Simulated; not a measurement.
# Hf3N2: one candidate structure

Where does Hf3N2 go from the start given, Mg3P2 type (Pn-3m, No. 224)?

Program: an electronic-structure code. Level of theory: DFT PBE, scalar-relativistic, plane waves, PAW. These are calculated values, not measurements.

## 1. The structure to begin with

Symmetry: Pn-3m, No. 224, cubic system. Conventional cell: a = 5.282 Å, b = 5.282 Å, c = 5.282 Å, α = 90.00°, β = 90.00°, γ = 90.00°. Hf (site symmetry -42m) is surrounded by 4 N at 2.29 Å. Around N (site symmetry -3m) lie 6 Hf at 2.29 Å.

Coordinates:

```cif
data_structure
_symmetry_space_group_name_H-M 'Pn-3m:1'
_symmetry_Int_Tables_number 224
_cell_length_a 5.2820
_cell_length_b 5.2820
_cell_length_c 5.2820
_cell_angle_alpha 90.000
_cell_angle_beta 90.000
_cell_angle_gamma 90.000
_cell_volume 147.36
loop_
_atom_site_label
_atom_site_type_symbol
_atom_site_symmetry_multiplicity
_atom_site_Wyckoff_symbol
_atom_site_fract_x
_atom_site_fract_y
_atom_site_fract_z
_atom_site_occupancy
Hf1 Hf 6 d 0.00000 0.50000 0.50000 1
N1 N 4 b 0.25000 0.25000 0.25000 1
```

## 2. Quick check of gap, pressure and forces

Contents of input.yaml:

```yaml
crystal:
  lattice:
    - [5.2819920163, 0.0, 0.0]
    - [0.0, 5.2819920163, 0.0]
    - [0.0, 0.0, 5.2819920163]
  atoms:
    - { symbol: Hf, position: [0.0, 0.5, 0.5] }
    - { symbol: Hf, position: [0.0, 0.5, 0.0] }
    - { symbol: Hf, position: [0.5, 0.0, 0.5] }
    - { symbol: Hf, position: [0.0, 0.0, 0.5] }
    - { symbol: Hf, position: [0.5, 0.0, 0.0] }
    - { symbol: Hf, position: [0.5, 0.5, 0.0] }
    - { symbol: "N", position: [0.25, 0.25, 0.25] }
    - { symbol: "N", position: [0.25, 0.75, 0.75] }
    - { symbol: "N", position: [0.75, 0.75, 0.25] }
    - { symbol: "N", position: [0.75, 0.25, 0.75] }
basis:
  ecutwfc: 420
kpoints:
  mp_grid: { grid: [4, 4, 4] }
hamiltonian:
  xc: pbe
scf:
  occupations: { method: gaussian, width: 0.1 }
  lower_state_search: "off"
output:
  forces: true
  stress: true
  eigenvalues: true
```

Command:

```
$ dft run input.yaml --threads 1 --pin off --max-ram 2560MiB --backend cpu --events-out ev --progress --plain --runs-dir out
```

Log, shortened:

```text
Warning: RAYON_NUM_THREADS=1 ignored (pool sized by the plan → 1); use --threads N
[...]
Pseudopotentials: kind: paw
Pseudopotential: Hf, paw, valence charge 26, recommended cutoff 420 eV (normal), Hf.paw
Pseudopotential: N, paw, valence charge 5, recommended cutoff 420 eV (normal), N.paw
Functional definition: PBE
[...]
Crystal: 10 atoms, lattice volume = 147.365 Å³
Basis set: ecut = 420 eV, 2897 PW (Γ), exchange–correlation on 72×72×72 points (8 copies of the dense FFT grid, shifted against one another)
Bands: 106, of which v1, the nominal top of the filled ones, is band 88 counted from 1 (87 counted from 0)
Symmetry: 48 space group operations
Space group: Pn-3m (ITA 224), of the structure as read, at distance tolerance 5.3e-5 Å
[...]
Entropy (-TS):   -0.017606 eV (-1.761 meV/atom)
Fermi energy:    20.023231 eV
[...]
--- Forces (eV/Å), atoms counted from 1 ---
  atom   1  Hf    -0.00000000     0.00000000    -0.00000000
  atom   2  Hf     0.00000000     0.00000000    -0.00000000
  atom   3  Hf     0.00000000     0.00000000     0.00000000
  atom   4  Hf     0.00000000     0.00000000    -0.00000000
  atom   5  Hf    -0.00000000     0.00000000     0.00000000
  atom   6  Hf     0.00000000     0.00000000     0.00000000
  atom   7  N      0.00000000    -0.00000000     0.00000000
  atom   8  N      0.00000000    -0.00000000     0.00000000
[...]
--- Stress (GPa, compression-positive) ---
       12.209574      -0.000000      -0.000000
        0.000000      12.209574       0.000000
        0.000000       0.000000      12.209574
  P = ⅓ Tr σ = 12.2096 GPa (122.096 kbar)
--- Band table (eV; the first three rows and the last of 10) ---
[...]
```

Run time: 15 s. Hardware: 1 thread of Intel Xeon Platinum 8488C (Sapphire Rapids), shared host; peak memory 0.51 GiB.

From the probe: pressure 12.2 GPa, largest force 0.00 eV/Å, gap on this mesh none (metal). With stress or forces this large, a rough relaxation on a coarse mesh goes ahead of the careful one.

(Continued in part 2 of 3.)
